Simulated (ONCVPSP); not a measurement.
# Protactinium: generating and testing an ONCV potential

Task: generate the file, and judge it by its errors in other configurations, its logarithmic derivatives, its ghosts and its cutoff.

The numbers are computed with ONCVPSP 4.0.1.1 (patched build) (PBE, scalar-relativistic, spin-unpolarised reference atom).

### 1 Starting point

The settings as typed:

```
element                 : protactinium (Pa, Z = 91)
type                    : optimised norm-conserving Vanderbilt (ONCV)
frozen core             : [Xe] 4f14 5d10
valence charge          : 13
reference configuration : 5f2 6s2 6p6 6d1 7s2
partial waves           : 6s+7s: rc 2.50 bohr, ncon 4, nbas 7, qcut 4.9 1/bohr, 3 projectors, debl 0.3 Ha; 6p: rc 1.95 bohr, ncon 4, nbas 7, qcut 4.8 1/bohr, 2 projectors, debl 2 Ha; 6d: rc 3.70 bohr, ncon 4, nbas 9, qcut 3.6 1/bohr, 3 projectors, debl 2.6 Ha; 5f: rc 1.40 bohr, ncon 4, nbas 8, qcut 7.5 1/bohr, 2 projectors, debl 1 Ha
local potential         : polynomial inside 1.00 bohr (lpopt 1, dvloc0 1 Ha)
core correction         : Teter function fitted to the true core (icmod 2), fcfact 0.7
```

An earlier all-electron run gives the scale for the radii.

All-electron outer shells of the reference configuration (PBE, scalar-relativistic, ld1.x):

```
shell  level (eV)  outermost node (bohr)  outermost maximum (bohr)
   5d      -93.11                   0.43                      0.82
   6s      -45.67                   0.80                      1.39
   6p      -22.40                   0.91                      1.65
   7s       -4.16                   1.79                      3.54
   6d       -2.37                   1.10                      2.46
   5f       -2.35                   0.45                      1.11
   7p       -1.16                   2.27                      5.02
```

### 2 Generation

Pa.dat

```
# ATOM AND REFERENCE CONFIGURATION
# atsym  z   nc   nv     iexc    psfile
  Pa 91.00   13    5        4      upf
#
#   n    l    f
    1    0    2.00
    2    0    2.00
    2    1    6.00
    3    0    2.00
    3    1    6.00
    3    2   10.00
    4    0    2.00
    4    1    6.00
    4    2   10.00
    4    3   14.00
    5    0    2.00
    5    1    6.00
    5    2   10.00
    5    3    2.00
    6    0    2.00
    6    1    6.00
    6    2    1.00
    7    0    2.00
#
# PSEUDOPOTENTIAL AND OPTIMIZATION
# lmax
    3
#
#   l,   rc,      ep,       ncon, nbas, qcut
    0    2.50    0.00    4    7    4.90
    1    1.95    0.00    4    7    4.80
    2    3.70    0.00    4    9    3.60
    3    1.40    0.00    4    8    7.50
#
# LOCAL POTENTIAL
# lloc, lpopt,  rc(5),   dvloc0
    4    1    1.00    1.00
#
# VANDERBILT-KLEINMAN-BYLANDER PROJECTORs
# l, nproj, debl
    0    3    0.30
    1    2    2.00
    2    3    2.60
    3    2    1.00
#
# MODEL CORE CHARGE
# icmod, fcfact, rcfact
    2    0.70    1.05
#
# LOG DERIVATIVE ANALYSIS
# epsh1, epsh2, depsh
   -3.00    5.00    0.02
#
# OUTPUT GRID
# rlmax, drl
    6.00    0.01
#
# TEST CONFIGURATIONS
# ncnf
    4
# nvcnf
#   n    l    f
    5
    5    3    2.00
    6    0    2.00
    6    1    6.00
    6    2    1.00
    7    0    1.00
#
    5
    5    3    2.00
    6    0    2.00
    6    1    6.00
    6    2    1.00
    7    0    0.00
#
    5
    5    3    2.00
    6    0    2.00
    6    1    6.00
    6    2    0.00
    7    0    0.00
#
    6
    5    3    2.00
    6    0    2.00
    6    1    6.00
    6    2    1.00
    7    0    1.00
    7    1    1.00
#
```

On the command line:

```bash
$ oncvpsp.x < Pa.dat > Pa.out
```

The output, Pa.out (without the consistency checks and plot data):

```text
ONCVPSP  (Optimized Norm-Conservinng Vanderbilt PSeudopotential)
scalar-relativistic version 4.0.1.1, modified

#   n    l    f        energy (Ha)
    1    0    2.00    -4.1546853E+03
    2    0    2.00    -7.7355449E+02
    2    1    6.00    -6.4460780E+02
    3    0    2.00    -1.9454689E+02
    3    1    6.00    -1.5866948E+02
    3    2   10.00    -1.2712722E+02
    4    0    2.00    -4.9199858E+01
    4    1    6.00    -3.7481585E+01
    4    2   10.00    -2.5541853E+01
    4    3   14.00    -1.2821081E+01
    5    0    2.00    -1.0828283E+01
    5    1    6.00    -7.2366864E+00
    5    2   10.00    -3.4216889E+00
    5    3    2.00    -8.6325789E-02
    6    0    2.00    -1.6784962E+00
    6    1    6.00    -8.2314797E-01
    6    2    1.00    -8.6940011E-02
    7    0    2.00    -1.5294154E-01

Reference configufation results
  iterations    26
  all-electron total energy (Ha)   -2.72059121D+04

Begin loop to  construct optimized pseudo wave functions
and semi-local pseudopoentials for all angular momenta

   Wellstate for l =  0  n =  8
     eigenvalue =   0.1471
     asymptotic potential =   0.6471
     half-point radius = 10.6549

Calculating optimized projector #   1

 for l=   0

    Fraction of norm inside rc  0.965576
    Optimizing pswf for qcut=   4.90 a_B^-1,  ecut=  12.03 Ha
    Residual kinetic energy error=  3.73D-06 Ha

    Energy error per electron        Cutoff
         Ha          eV             Ha
         0.01000     0.27211        6.22
         0.00100     0.02721        8.43
         0.00010     0.00272       10.13
         0.00001     0.00027       11.66

Calculating optimized projector #   2

 for l=   0

    Fraction of norm inside rc  0.088724
    Optimizing pswf for qcut=   4.90 a_B^-1,  ecut=  12.03 Ha
    Residual kinetic energy error=  8.78D-06 Ha

    Energy error per electron        Cutoff
         Ha          eV             Ha
         0.01000     0.27211        4.95
         0.00100     0.02721        8.20
         0.00010     0.00272       10.27
         0.00001     0.00027       12.09

Calculating optimized projector #   3

 for l=   0

    Fraction of norm inside rc  0.060299
    Optimizing pswf for qcut=   4.90 a_B^-1,  ecut=  12.03 Ha
    Residual kinetic energy error=  8.14D-06 Ha

    Energy error per electron        Cutoff
         Ha          eV             Ha
         0.01000     0.27211        4.53
         0.00100     0.02721        8.09
         0.00010     0.00272       10.24
         0.00001     0.00027       11.94

   Wellstate for l =  1  n =  8
     eigenvalue =   1.1769
     asymptotic potential =   1.6769
     half-point radius =  4.8115

Calculating optimized projector #   1

 for l=   1

    Fraction of norm inside rc  0.602803
    Optimizing pswf for qcut=   4.79 a_B^-1,  ecut=  11.48 Ha
    Residual kinetic energy error=  1.36D-03 Ha

    Energy error per electron        Cutoff
         Ha          eV             Ha
         0.01000     0.27211        8.41
         0.00100     0.02721       12.29
         0.00010     0.00272       34.22
         0.00001     0.00027       40.85

Calculating optimized projector #   2

 for l=   1

    Fraction of norm inside rc  0.082116
    Optimizing pswf for qcut=   4.79 a_B^-1,  ecut=  11.48 Ha
    Residual kinetic energy error=  1.55D-03 Ha

    Energy error per electron        Cutoff
         Ha          eV             Ha
         0.01000     0.27211        8.38
         0.00100     0.02721       12.13
         0.00010     0.00272       23.30
         0.00001     0.00027       38.51

   Wellstate for l =  2  n = 10
     eigenvalue =   2.5131
     asymptotic potential =   3.0131
     half-point radius =  6.6373

   Wellstate for l =  2  n = 12
     eigenvalue =   5.1131
     asymptotic potential =   5.6131
     half-point radius =  6.3371

Calculating optimized projector #   1

 for l=   2

    Fraction of norm inside rc  0.674933
    Optimizing pswf for qcut=   3.60 a_B^-1,  ecut=   6.47 Ha
    Residual kinetic energy error=  1.83D-06 Ha

    Energy error per electron        Cutoff
         Ha          eV             Ha
         0.01000     0.27211        3.08
         0.00100     0.02721        4.23
         0.00010     0.00272        5.08
         0.00001     0.00027        5.89

Calculating optimized projector #   2

 for l=   2

    Fraction of norm inside rc  0.175239
    Optimizing pswf for qcut=   3.60 a_B^-1,  ecut=   6.47 Ha
    Residual kinetic energy error=  3.47D-04 Ha

    Energy error per electron        Cutoff
         Ha          eV             Ha
         0.01000     0.27211        4.73
         0.00100     0.02721        5.75
         0.00010     0.00272       10.47
         0.00001     0.00027       25.80

Calculating optimized projector #   3

 for l=   2

    Fraction of norm inside rc  0.146478
    Optimizing pswf for qcut=   3.60 a_B^-1,  ecut=   6.47 Ha
    Residual kinetic energy error=  9.84D-02 Ha

    Energy error per electron        Cutoff
         Ha          eV             Ha
         0.01000     0.27211        7.68
         0.00100     0.02721        9.08
         0.00010     0.00272       16.64
         0.00001     0.00027       29.64

   Wellstate for l =  3  n =  6
     eigenvalue =   0.9137
     asymptotic potential =   1.4137
     half-point radius =  3.8974

Calculating optimized projector #   1

 for l=   3

    Fraction of norm inside rc  0.489153
[... 84 lines left out ...]

d2excps - pseudofunction derivatives with core correction

   -1.626270D-02   -1.691482D-02   -1.482025D-02   -6.595524D-03
   -3.454934D-03
   -1.691468D-02   -1.966945D-02   -1.769726D-02   -5.311085D-03
   -1.247271D-03
   -1.481990D-02   -1.769706D-02   -2.120141D-02   -1.005085D-02
   -3.007768D-03
   -6.595194D-03   -5.310945D-03   -1.005071D-02   -1.634002D-02
   -1.588101D-02
   -3.454193D-03   -1.247014D-03   -3.006970D-03   -1.587823D-02
   -2.218260D-02

rms 2nd derivative error    1.051770E-03

Pseudoatom total energy  -43.398468

Diagnostic tests using Vanderbilt-Kleinman-Bylander pseudopotentials
  1 or more projectors used as specified by nproj input data

   l    rcore       rmatch      e in        delta e   norm test  slope test

   0   2.5022496   2.5782233  -1.6784962   0.0000009   1.0001422   1.0001343
   0   2.5022496   2.5782233  -0.1529415   0.0000011   1.0000248   1.0000201
   0   2.5022496   2.5782233   0.1470585   0.0000063   1.0001585   1.0001585

   1   1.9580033   2.0174525  -0.8231480  -0.0000017   1.0001734   1.0001974
   1   1.9580033   2.0174525   1.1768520   0.0000073   1.0002943   1.0002943

   2   3.7136190   3.8263725  -0.0869400  -0.0000001   1.0000100   1.0000119
   2   3.7136190   3.8263725   2.5130600   0.0000156   1.0001113   1.0001113
   2   3.7136190   3.8263725   5.1130600   0.0000161   1.0000751   1.0000751

   3   1.4006399   1.4431663  -0.0863258   0.0000228   1.0000879   1.0000072
   3   1.4006399   1.4431663   0.9136742  -0.0000824   1.0010770   1.0010770

 Testing for bound ghosts
   n   l    E NL Schr. Eq   E Basis Diag.   E Cutoff

       0                       -6.906801     42.34  WARNING - GHOST(-)
   1   0       -1.678495       -1.678488     42.34
   2   0       -0.152940       -0.139965     42.34

       1                       -1.341312     57.91  WARNING - GHOST(-)
   2   1       -0.823150       -0.822962     57.91

       2                      -25.328850     40.19  WARNING - GHOST(-)
   3   2       -0.086940       -0.086651     40.19

   4   3       -0.086303       -0.073035    197.75

 Testing for highly-localized positive-energy ghosts
       l    <radius>/rc     E Basis Diag.   E Cutoff

       0        0.669858       15.484929     42.34  WARNING - GHOST(+)

       3        0.515364        1.954970    197.75  WARNING - GHOST(+)

       3        0.916684       79.648095    197.75  WARNING - GHOST(+)

Test configuration 0

   n   l     f        eae           eps        diff
   1   0  2.0000-4154.68530992
   2   0  2.0000 -773.55449101
   2   1  6.0000 -644.60780147
   3   0  2.0000 -194.54688727
   3   1  6.0000 -158.66947650
   3   2 10.0000 -127.12722405
   4   0  2.0000  -49.19985823
   4   1  6.0000  -37.48158467
   4   2 10.0000  -25.54185322
   4   3 14.0000  -12.82108057
   5   0  2.0000  -10.82828321
   5   1  6.0000   -7.23668636
   5   2 10.0000   -3.42168886
   5   3  2.0000   -0.08632579   -0.08630300    2.28D-05
   6   0  2.0000   -1.67849623   -1.67849529    9.43D-07
   6   1  6.0000   -0.82314797   -0.82314965   -1.67D-06
   6   2  1.0000   -0.08694001   -0.08694010   -9.06D-08
   7   0  2.0000   -0.15294154   -0.15294041    1.14D-06

    Total energies and differences
      AE_ref= -2.72059121D+04  AE_tst= -2.72059121D+04  dif=  0.00D+00
      PS_ref= -4.33984682D+01  PS_tst= -4.33984682D+01  dif= -1.42D-13
      PSP excitation error=  1.42D-13

Test configuration 1

   n   l     f        eae           eps        diff
   1   0  2.0000-4154.90484182
   2   0  2.0000 -773.77307623
   2   1  6.0000 -644.82640850
   3   0  2.0000 -194.76509858
   3   1  6.0000 -158.88768961
   3   2 10.0000 -127.34542134
   4   0  2.0000  -49.41815197
   4   1  6.0000  -37.69987797
   4   2 10.0000  -25.76012630
   4   3 14.0000  -13.03931303
   5   0  2.0000  -11.04646966
   5   1  6.0000   -7.45489924
   5   2 10.0000   -3.63992666
   5   3  2.0000   -0.30351934   -0.30409443   -5.75D-04
   6   0  2.0000   -1.89764800   -1.89825861   -6.11D-04
   6   1  6.0000   -1.04214808   -1.04214065    7.44D-06
   6   2  1.0000   -0.28714305   -0.28700946    1.34D-04
   7   0  1.0000   -0.33524932   -0.33530391   -5.46D-05

    Total energies and differences
      AE_ref= -2.72059121D+04  AE_tst= -2.72056700D+04  dif=  2.42D-01
      PS_ref= -4.33984682D+01  PS_tst= -4.31561835D+01  dif=  2.42D-01
      PSP excitation error= -1.56D-04

Test configuration 2

   n   l     f        eae           eps        diff
   1   0  2.0000-4155.16060262
   2   0  2.0000 -774.02761036
   2   1  6.0000 -645.08096444
   3   0  2.0000 -195.01908054
   3   1  6.0000 -159.14167013
   3   2 10.0000 -127.59939485
   4   0  2.0000  -49.67216155
   4   1  6.0000  -37.95387320
   4   2 10.0000  -26.01408743
   4   3 14.0000  -13.29321723
   5   0  2.0000  -11.30010344
   5   1  6.0000   -7.70848227
   5   2 10.0000   -3.89339336
   5   3  2.0000   -0.55399868   -0.55554112   -1.54D-03
   6   0  2.0000   -2.15114601   -2.15277669   -1.63D-03
   6   1  6.0000   -1.29344653   -1.29348214   -3.56D-05
   6   2  1.0000   -0.51443198   -0.51405275    3.79D-04

    Total energies and differences
      AE_ref= -2.72059121D+04  AE_tst= -2.72052355D+04  dif=  6.77D-01
      PS_ref= -4.33984682D+01  PS_tst= -4.27213071D+01  dif=  6.77D-01
      PSP excitation error= -4.72D-04

Test configuration 3

psatom: WARNING lschvkbb convergence error n,l,iter=   4   3   3
ea(ii),et,emin,emax -8.630300E-02 -9.493330E-02 -9.493330E-02 -9.493330E-02
run_config: WARNING for fully non-local PS atom, stg. 1
 WARNING no output for configuration 4

Test configuration 4

   n   l     f        eae           eps        diff
   1   0  2.0000-4154.73479366
   2   0  2.0000 -773.60351303
   2   1  6.0000 -644.65681226
   3   0  2.0000 -194.59575534
   3   1  6.0000 -158.71834297
   3   2 10.0000 -127.17608595
   4   0  2.0000  -49.24882759
   4   1  6.0000  -37.53055440
   4   2 10.0000  -25.59081283
   4   3 14.0000  -12.87001674
   5   0  2.0000  -10.87724378
   5   1  6.0000   -7.28565359
   5   2 10.0000   -3.47068249
   5   3  2.0000   -0.13455284   -0.13509841   -5.46D-04
   6   0  2.0000   -1.72844337   -1.72899101   -5.48D-04
   6   1  6.0000   -0.87253887   -0.87249053    4.83D-05
   6   2  1.0000   -0.12467060   -0.12453557    1.35D-04
   7   0  1.0000   -0.18282624   -0.18287207   -4.58D-05
   7   1  1.0000   -0.06578668   -0.06578555    1.13D-06

    Total energies and differences
      AE_ref= -2.72059121D+04  AE_tst= -2.72057986D+04  dif=  1.14D-01
      PS_ref= -4.33984682D+01  PS_tst= -4.32847992D+01  dif=  1.14D-01
      PSP excitation error= -7.81D-05
```

It took 11 s on 1 thread of Neoverse-N1, shared host.

Partial waves on a coarse radial grid (AE all-electron, PS pseudo):

| r (bohr) | 6d AE | 6d PS | 6p AE | 6p PS |
| --- | --- | --- | --- | --- |
| 0.185 | 0.0650 | 0.0014 | 0.0687 | 0.0084 |
| 0.370 | 0.0825 | 0.0106 | 0.0956 | 0.0438 |
| 0.555 | -0.1861 | 0.0339 | -0.4238 | 0.1215 |
| 0.740 | -0.2604 | 0.0744 | -0.3495 | 0.2424 |
| 0.925 | -0.1605 | 0.1321 | 0.0435 | 0.3947 |
| 1.110 | 0.0073 | 0.2036 | 0.4335 | 0.5623 |
| 1.295 | 0.1766 | 0.2832 | 0.7002 | 0.7196 |
| 1.480 | 0.3193 | 0.3636 | 0.8359 | 0.8303 |
| 1.665 | 0.4278 | 0.4376 | 0.8703 | 0.8679 |
| 1.850 | 0.5037 | 0.4996 | 0.8381 | 0.8378 |
| 2.035 | 0.5519 | 0.5460 | 0.7678 | 0.7677 |
| 2.220 | 0.5785 | 0.5757 | 0.6802 | 0.6801 |
| 2.405 | 0.5888 | 0.5897 | 0.5884 | 0.5883 |
| 2.590 | 0.5873 | 0.5902 | 0.5004 | 0.5003 |
| 2.775 | 0.5775 | 0.5806 | 0.4202 | 0.4201 |
| 2.960 | 0.5621 | 0.5643 | 0.3495 | 0.3494 |
| 3.145 | 0.5430 | 0.5440 | 0.2886 | 0.2885 |
| 3.330 | 0.5215 | 0.5217 | 0.2370 | 0.2369 |
| 3.515 | 0.4986 | 0.4986 | 0.1937 | 0.1937 |
| 3.700 | 0.4748 | 0.4748 | 0.1578 | 0.1577 |
| 3.885 | 0.4507 | 0.4507 | 0.1281 | 0.1281 |
| 4.070 | 0.4265 | 0.4265 | 0.1037 | 0.1037 |
| 4.255 | 0.4026 | 0.4026 | 0.0838 | 0.0837 |
| 4.440 | 0.3792 | 0.3792 | 0.0675 | 0.0675 |
| 4.625 | 0.3563 | 0.3563 | 0.0543 | 0.0543 |
| 4.810 | 0.3342 | 0.3342 | 0.0436 | 0.0436 |

Densities times 4π (e/bohr³); a dash where the program caps the true core:

| r (bohr) | pseudo valence | true core | model core |
| --- | --- | --- | --- |
| 0.185 | 0.9846 | – | 74.75 |
| 0.555 | 2.081 | – | 46.96 |
| 0.925 | 4.105 | 27.23 | 17.69 |
| 1.295 | 3.666 | 3.555 | 3.517 |
| 1.665 | 2.523 | 0.401 | 0.2551 |
| 2.035 | 1.255 | 0.0447 | 0.0002165 |
| 2.405 | 0.5732 | 0.00504 | 0.001242 |
| 2.775 | 0.2819 | 0.0005781 | 2.36e-06 |
| 3.145 | 0.1576 | 6.755e-05 | 5.21e-05 |
| 3.515 | 0.0982 | 8.089e-06 | 1.749e-06 |
| 3.885 | 0.06503 | 9.459e-07 | 4.421e-06 |
| 4.255 | 0.044 | 1e-07 | 0 |
| 4.625 | 0.0298 | 0 | 0 |

### 3 Transferability, from the output's test configurations

1 test gave no usable energy difference (5f2 6s2 6p6 6d0 7s0).

The tests as a table, with energies relative to 5f2 6s2 6p6 6d1 7s2.

| valence configuration | charge | ΔE all-electron (eV) | error AE − PS (meV) |
| --- | --- | --- | --- |
| 5f2 6s2 6p6 6d1 7s1 | +1 | 6.589 | -4.2 |
| 5f2 6s2 6p6 6d1 7s0 | +2 | 18.414 | -13 |
| 5f2 6s2 6p6 6d1 7s1 7p1 | 0 | 3.091 | -2.1 |

### 4 Logarithmic derivatives

Taken from the files of the generation run. The phase is arctan(r·R′/R) of the radial function R, unwrapped, with energies in Ha. A pole is an energy at which the radial function vanishes at the test radius. The pseudo phase is shifted by a multiple of π to meet the all-electron one at the reference energy. Levels narrower than the energy grid can be missing from the poles. The last column is the largest difference on the grid between −0.5 and +0.5 Ha.

```tsv
channel	radius (bohr)	reference (Ha)	poles AE	poles PS	window around the reference with phases within 0.05 rad (Ha)	largest difference near zero (rad)
s	2.53	-0.15	-1.52, 2.78	-1.52, 2.78	the whole range	0.000
p	1.98	-0.82	0.77	-1.35, 0.77	-1.3 to 3.9	0.000
d	3.76	-0.09	0.13, 1.88, 4.64	0.13, 1.89, 4.65	the whole range	0.002
f	1.42	-0.09	2.00	1.83, 2.23	below 1.9	0.000
```

Phases (rad) along the scan:

| E (Ha) | d AE | d PS | f AE | f PS |
| --- | --- | --- | --- | --- |
| -2.98 | 1.446 | 1.447 | 1.090 | 1.084 |
| -2.54 | 1.434 | 1.435 | 1.008 | 1.002 |
| -2.10 | 1.418 | 1.418 | 0.883 | 0.877 |
| -1.66 | 1.394 | 1.394 | 0.673 | 0.667 |
| -1.22 | 1.354 | 1.355 | 0.296 | 0.291 |
| -0.78 | 1.270 | 1.270 | -0.283 | -0.286 |
| -0.34 | 0.829 | 0.830 | -0.809 | -0.809 |
| 0.10 | -1.539 | -1.538 | -1.121 | -1.121 |
| 0.54 | -2.015 | -2.008 | -1.300 | -1.300 |
| 0.98 | -4.256 | -4.248 | -1.413 | -1.413 |
| 1.42 | -4.605 | -4.604 | -1.492 | -1.493 |
| 1.86 | -4.708 | -4.708 | -1.553 | -1.584 |
| 2.30 | -4.793 | -4.793 | -1.605 | -4.722 |
| 2.74 | -4.983 | -4.983 | -1.652 | -4.769 |
| 3.18 | -7.217 | -7.208 | -1.698 | -4.808 |
| 3.62 | -7.710 | -7.709 | -1.747 | -4.845 |
| 4.06 | -7.796 | -7.796 | -1.803 | -4.882 |
| 4.50 | -7.842 | -7.841 | -1.873 | -4.921 |
| 4.94 | -7.879 | -7.879 | -1.968 | -4.963 |

### 5 Plane-wave cutoff and ghosts

From the same output: the cutoffs (Ha) at which the residual kinetic energy of the hardest occupied pseudo-wave falls to 1 and 0.1 mHa per electron are 125 Ha and 145 Ha.

The program's own ghost test: GHOST(-) flagged for s at -187.9 eV, p at -36.5 eV, d at -689.2 eV; GHOST(+) flagged for s at 421.4 eV, f at 53.2 eV, f at 2167.3 eV.

Cutoff (Ha) at which the first wave of each channel reaches a given error (Ha per electron):

| error | s | p | d | f |
| --- | --- | --- | --- | --- |
| 1.0e-02 | 6.2 | 8.4 | 3.1 | 41.3 |
| 3.2e-03 | 7.4 | 10.3 | 3.6 | 85.5 |
| 1.0e-03 | 8.4 | 12.3 | 4.2 | 125.3 |
| 3.2e-04 | 9.3 | 27.4 | 4.7 | 136.0 |
| 1.0e-04 | 10.1 | 34.2 | 5.1 | 144.6 |
| 3.2e-05 | 10.9 | 37.9 | 5.5 | 173.5 |
| 1.0e-05 | 11.7 | 40.8 | 5.9 | 201.8 |

### 6 Outcome

| quantity | value |
| --- | --- |
| cutoffs for 1 and 0.1 mHa per electron, occupied waves | 125 Ha and 145 Ha |
| bound ghosts | s at -187.94 eV, p at -36.50 eV, d at -689.23 eV |
| GHOST(+) flags | s at 421 eV, f at 53 eV, f at 2167 eV |
| largest test error (AE − PS) | -13 meV, for 5f2 6s2 6p6 6d1 7s0 (1 test unsolved) |
| largest phase difference near zero energy, channels read | 0.002 rad |
| rms error of d²Exc/dn², without and with the model core | 5.78 and 1.05 mHa |

What this shows: A bound ghost (s, p, d) makes it unfit for use: electrons can fall into a state that the atom doesn't have. Close by lies the frozen 4d level (-695.0 eV). The worst unpolarised test, 5f2 6s2 6p6 6d1 7s0, is off by 13 meV on 18.4 eV; by total energies transferability rates as good where solved. Atomic tests can pass in spite of a ghost, since they solve only for the levels asked. Of the tests 1 gave no usable energy difference, which is a warning in itself. It counts as very hard, with 125 Ha needed at the looser tolerance. At the looser tolerance the 5f wave is the slowest; 6p needs 12 Ha. Near zero energy the phases of the channels with partial waves agree within 0.002 rad. The pseudo curves have a pole with no partner nearby in the atom's: p at -1.35 Ha. The program also flags highly localised states, GHOST(+) (s, f). All of this concerns the isolated atom, not yet a solid.
